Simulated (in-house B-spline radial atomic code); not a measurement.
**Nb³¹⁺: RPA and G0W0 on different mean-field starts**

G0W0 and RPA are one-shot methods. How much does the choice of start matter for Nb³¹⁺?

Program: an in-house B-spline radial atomic code, version 1. Level of theory: RPA, second order, AC-SOSEX and G0W0 (contour deformation) on a scalar-relativistic mean field, all electrons; no spin-orbit coupling, Breit or QED terms, no two-electron picture change. These are calculated values, not measurements, unless marked.

## (1) The atom as given

- element: niobium (Z = 41)
- charge: +31
- electrons: 10
- configuration: [He] 2s2 2p6
- Hamiltonian: scalar-relativistic (spin-free one-electron X2C), finite nucleus
- starts: Hartree-Fock, PBE, r2SCAN0, ωB97X, B3LYP

The outer shells:

Nb31+
```
[He] core
2s [↑↓]
2p [↑↓][↑↓][↑↓]
```

## (2) The run with the Hartree-Fock start

The run's settings:

```ini
Z = 41
electrons = 10.0
configuration = [He] 2s2 2p6
hamiltonian = x2c
method = hf
lmax = 9
rms_radius = 4.324
spin_polarised = False
box_radius = 2.97
intervals = 62
```

Run with:

```console
> python run_gw.py task.json out
```

One command runs all members of the session, one after another, from task.json.

Results of the run (chosen fields of its result record, rounded):

```text
status: converged
energies [hartree]:
  mean_field: -3077.02408
  exx_total: -3077.02408
  exchange: -68.8093678
  rpa: -0.65452203
  rpa_summed: -0.65084194
  direct_second_order: -0.67113302
  second_order_exchange: 0.23691127
  sosex: 0.23286974
rpa_by_multipole [hartree]: [-0.168, -0.28451, -0.10012, -0.0579745, -0.020861, -0.00942153, -0.00488332, -0.00278157, -0.00169587, -0.000500358, -9.29585e-05]
polarisability [bohr^3: independent particles, RPA]: [0.000656902, 0.000625936]
gap [hartree]: 87.02392
levels [hartree]:
  - {"name": "2p", "occ": 1, "e": -148.9483, "sx": -9.804871, "vxc": -9.804871, "sc": 0.06126284, "z": 0.9981014, "qp": -148.8879, "tail": -0.0008635002}
  - {"name": "2s", "occ": 1, "e": -159.2827, "sx": -10.2611, "vxc": -10.2611, "sc": 0.1333987, "z": 0.9979618, "qp": -159.1501, "tail": -0.0007920592}
  - {"name": "1s", "occ": 1, "e": -764.0228, "sx": -29.13365, "vxc": -29.13365, "sc": 0.8085317, "z": 0.9914556, "qp": -763.2146, "tail": -0.0003343899}
  - {"name": "3s", "occ": 0, "e": -61.92443, "sx": -0.7687881, "vxc": -0.7687881, "sc": -0.0334353, "z": 0.999683, "qp": -61.95801, "tail": -0.000145683}
```

Wall time 0.6 s (1 thread, shared host).

In the record, exx_total is the Hartree-Fock functional on the start's orbitals, rpa_summed the RPA energy up to lmax and rpa the same with the tail beyond it, gap the smallest same-spin excitation energy of the start. For a level, e is the start's value, sx and sc the exchange and correlation self-energies, vxc the start's own term, z the quasi-particle weight, and qp = e + sx − vxc + sc + tail. Deeper levels of weight under 0.85 meet poles of the self-energy and are not shown.

G0W0 moves 2p up by 1.64 eV, to -4051.45 eV.

The largest part of the RPA energy comes from multipole 1 (44 % of the sum).

## (3) The run with the PBE start

Changes to the settings of step 2:

```diff
@@ -4,3 +4,3 @@
 hamiltonian = x2c
-method = hf
+method = pbe,pbe
 lmax = 9
```

Results of the run:

```text
status: converged
energies [hartree]:
  mean_field: -3076.963824
  exx_total: -3077.017648
  exchange: -68.77551275
  rpa: -0.67276382
  rpa_summed: -0.66907551
  direct_second_order: -0.69069175
  second_order_exchange: 0.2432381
  sosex: 0.23888666
rpa_by_multipole [hartree]: [-0.174206, -0.292663, -0.102452, -0.0591568, -0.0211093, -0.00949363, -0.00490869, -0.00279171, -0.0017003, -0.000501372, -9.31446e-05]
polarisability [bohr^3: independent particles, RPA]: [0.000693617, 0.000659516]
gap [hartree]: 82.82801
levels [hartree]:
  - {"name": "2p", "occ": 1, "e": -145.8174, "sx": -9.804553, "vxc": -6.662065, "sc": 0.07317193, "z": 0.9978101, "qp": -148.8876, "tail": -0.0008650751}
  - {"name": "2s", "occ": 1, "e": -155.4047, "sx": -10.23543, "vxc": -6.355177, "sc": 0.1486061, "z": 0.9976139, "qp": -159.1371, "tail": -0.0007926296}
  - {"name": "1s", "occ": 1, "e": -752.9719, "sx": -29.12643, "vxc": -18.06733, "sc": 0.8639108, "z": 0.9484318, "qp": -763.1674, "tail": -0.000323574}
  - {"name": "3s", "occ": 0, "e": -62.98941, "sx": -0.8105412, "vxc": -1.885786, "sc": -0.03628675, "z": 0.9996341, "qp": -61.9506, "tail": -0.0001529838}
```

Run time: 0.7 s. Hardware: 1 thread, shared host.

G0W0 moves 2p down by 83.5 eV, to -4051.44 eV.

## (4) The run with the r2SCAN0 start

Changes to the settings of step 3:

```diff
@@ -4,3 +4,3 @@
 hamiltonian = x2c
-method = pbe,pbe
+method = r2scan0
 lmax = 9
```

Results of the run:

```text
status: converged
energies [hartree]:
  mean_field: -3077.522045
  exx_total: -3077.022153
  exchange: -68.80044704
  rpa: -0.66542576
  rpa_summed: -0.66175586
  direct_second_order: -0.68283591
  second_order_exchange: 0.24063129
  sosex: 0.23640374
rpa_by_multipole [hartree]: [-0.171716, -0.289596, -0.101469, -0.0586335, -0.0209629, -0.00943667, -0.00488177, -0.00277724, -0.00169178, -0.000498976, -9.26685e-05]
polarisability [bohr^3: independent particles, RPA]: [0.000677992, 0.000645087]
gap [hartree]: 84.78429
levels [hartree]:
  - {"name": "2p", "occ": 1, "e": -146.8919, "sx": -9.806805, "vxc": -7.748275, "sc": 0.06832232, "z": 0.9979332, "qp": -148.8829, "tail": -0.0008608247}
  - {"name": "2s", "occ": 1, "e": -156.8134, "sx": -10.2513, "vxc": -7.783938, "sc": 0.1427687, "z": 0.9977564, "qp": -159.1388, "tail": -0.000788834}
  - {"name": "1s", "occ": 1, "e": -756.8446, "sx": -29.12874, "vxc": -21.95555, "sc": 0.8893729, "z": 0.9883336, "qp": -763.1288, "tail": -0.0003103535}
  - {"name": "3s", "occ": 0, "e": -62.10756, "sx": -0.7939871, "vxc": -0.9827525, "sc": -0.03494512, "z": 0.9996573, "qp": -61.95389, "tail": -0.0001487317}
```

Wall time 0.6 s (1 thread, shared host).

Highest level 2p: -3997.13 eV in the start, -4051.31 eV after G0W0, weight 1.00.

## (5) The run with the ωB97X start

Changes to the settings of step 4:

```diff
@@ -4,3 +4,3 @@
 hamiltonian = x2c
-method = r2scan0
+method = wb97x
 lmax = 9
```

Results of the run:

```text
status: converged
energies [hartree]:
  mean_field: -3078.080389
  exx_total: -3077.019133
  exchange: -68.81081285
  rpa: -0.66876041
  rpa_summed: -0.66506975
  direct_second_order: -0.68635648
  second_order_exchange: 0.24186601
  sosex: 0.23759286
rpa_by_multipole [hartree]: [-0.172477, -0.291007, -0.102034, -0.0589809, -0.0210834, -0.0094899, -0.00490907, -0.00279274, -0.00170125, -0.000501685, -9.32081e-05]
polarisability [bohr^3: independent particles, RPA]: [0.000681387, 0.000648084]
gap [hartree]: 84.07987
levels [hartree]:
  - {"name": "2p", "occ": 1, "e": -146.4879, "sx": -9.810154, "vxc": -7.352979, "sc": 0.06945161, "z": 0.9978984, "qp": -148.8765, "tail": -0.0008657216}
  - {"name": "2s", "occ": 1, "e": -156.217, "sx": -10.24935, "vxc": -7.191542, "sc": 0.1445341, "z": 0.9977115, "qp": -159.1311, "tail": -0.000793657}
  - {"name": "1s", "occ": 1, "e": -754.9122, "sx": -29.131, "vxc": -20.03608, "sc": 0.994068, "z": 0.8919135, "qp": -763.0134, "tail": -0.0002510434}
  - {"name": "3s", "occ": 0, "e": -62.40801, "sx": -0.7816514, "vxc": -1.271684, "sc": -0.03475473, "z": 0.9996567, "qp": -61.95288, "tail": -0.0001472909}
```

Run time: 1.4 s. Hardware: 1 thread, shared host.

The 2p level moves from -3986.14 to -4051.14 eV (weight 1.00).

## (6) The run with the B3LYP start

Changes to the settings of step 5:

```diff
@@ -4,3 +4,3 @@
 hamiltonian = x2c
-method = wb97x
+method = b3lyp
 lmax = 9
```

Results of the run:

```text
status: converged
energies [hartree]:
  mean_field: -3077.222567
  exx_total: -3077.019607
  exchange: -68.78272243
  rpa: -0.66905883
  rpa_summed: -0.66537233
  direct_second_order: -0.68671314
  second_order_exchange: 0.24194169
  sosex: 0.237655
rpa_by_multipole [hartree]: [-0.172974, -0.290991, -0.101974, -0.0589111, -0.0210577, -0.00947857, -0.00490333, -0.00278954, -0.00169934, -0.000501155, -9.31003e-05]
polarisability [bohr^3: independent particles, RPA]: [0.000685942, 0.000652516]
gap [hartree]: 83.26936
levels [hartree]:
  - {"name": "2p", "occ": 1, "e": -146.4758, "sx": -9.805515, "vxc": -7.324851, "sc": 0.07057744, "z": 0.9978741, "qp": -148.8867, "tail": -0.0008647648}
  - {"name": "2s", "occ": 1, "e": -156.1917, "sx": -10.2396, "vxc": -7.148127, "sc": 0.1452262, "z": 0.9976921, "qp": -159.1388, "tail": -0.0007924913}
  - {"name": "3s", "occ": 0, "e": -63.20641, "sx": -0.7776372, "vxc": -2.063677, "sc": -0.03474547, "z": 0.9996532, "qp": -61.95527, "tail": -0.0001467272}
```

It took 0.6 s on 1 thread, shared host.

The 2p level moves from -3985.81 to -4051.41 eV (weight 1.00).

## (7) The members side by side

```tsv
start	level	mean field (eV)	G0W0 (eV)	weight	RPA (hartree)	RPA+SOSEX (hartree)	α, direct RPA (bohr³)	time	miss (eV)
Hartree-Fock	2p	-4053.09	-4051.45	0.998	-0.65452	-0.42165	0.0006259	0.6 s	+31.3
PBE	2p	-3967.89	-4051.44	0.998	-0.67276	-0.43388	0.0006595	0.7 s	+31.3
r2SCAN0	2p	-3997.13	-4051.31	0.998	-0.66543	-0.42902	0.0006451	0.6 s	+31.2
ωB97X	2p	-3986.14	-4051.14	0.998	-0.66876	-0.43117	0.0006481	1.4 s	+31.0
B3LYP	2p	-3985.81	-4051.41	0.998	-0.66906	-0.43140	0.0006525	0.6 s	+31.3
```

The miss is the G0W0 removal energy (the level with its sign changed) less the semi-empirical ionisation energy, 4020.1 ± 2 eV. Times are single runs on a shared host.

## (8) Outcome

| quantity | value |
| --- | --- |
| highest level, mean field (range over the runs) | -4053.09 to -3967.89 eV |
| highest level, G0W0 (range over the runs) | -4051.45 to -4051.14 eV |
| RPA correlation energy | -0.6728 to -0.6545 hartree |
| RPA+SOSEX | -0.4339 to -0.4217 hartree |
| semi-empirical ionisation energy (2p shell) | 4020.1 ± 2 eV (NIST Atomic Spectra Database, ionization energies) |
| G0W0 removal energy less that value | +31.0 to +31.3 eV |

In words: G0W0 turns a spread of 85.2 eV among the starts into one of 0.31 eV, 0.37 % of it. Without exact exchange the level is bound too weakly, and G0W0 lowers it by 84 eV. RPA gives the most correlation on PBE and the least on Hartree-Fock (2.7 % apart); over the runs it loosely follows the gap of the start, as smaller excitation energies give more correlation. All runs miss the semi-empirical ionisation energy, 4020.1 ± 2 eV, by about +31.3 eV (+0.78 %), far more than they differ among themselves. Without spin-orbit coupling the level is the average over j, while the tabulated threshold takes the electron from j = 3/2, which is bound less; that pushes the computed values up by a part of the shell's splitting. Read as a removal energy, the bare PBE level is off by -52.2 eV (-1.3 %) and the nearest bare level, r2SCAN0's, by -23.0 eV.
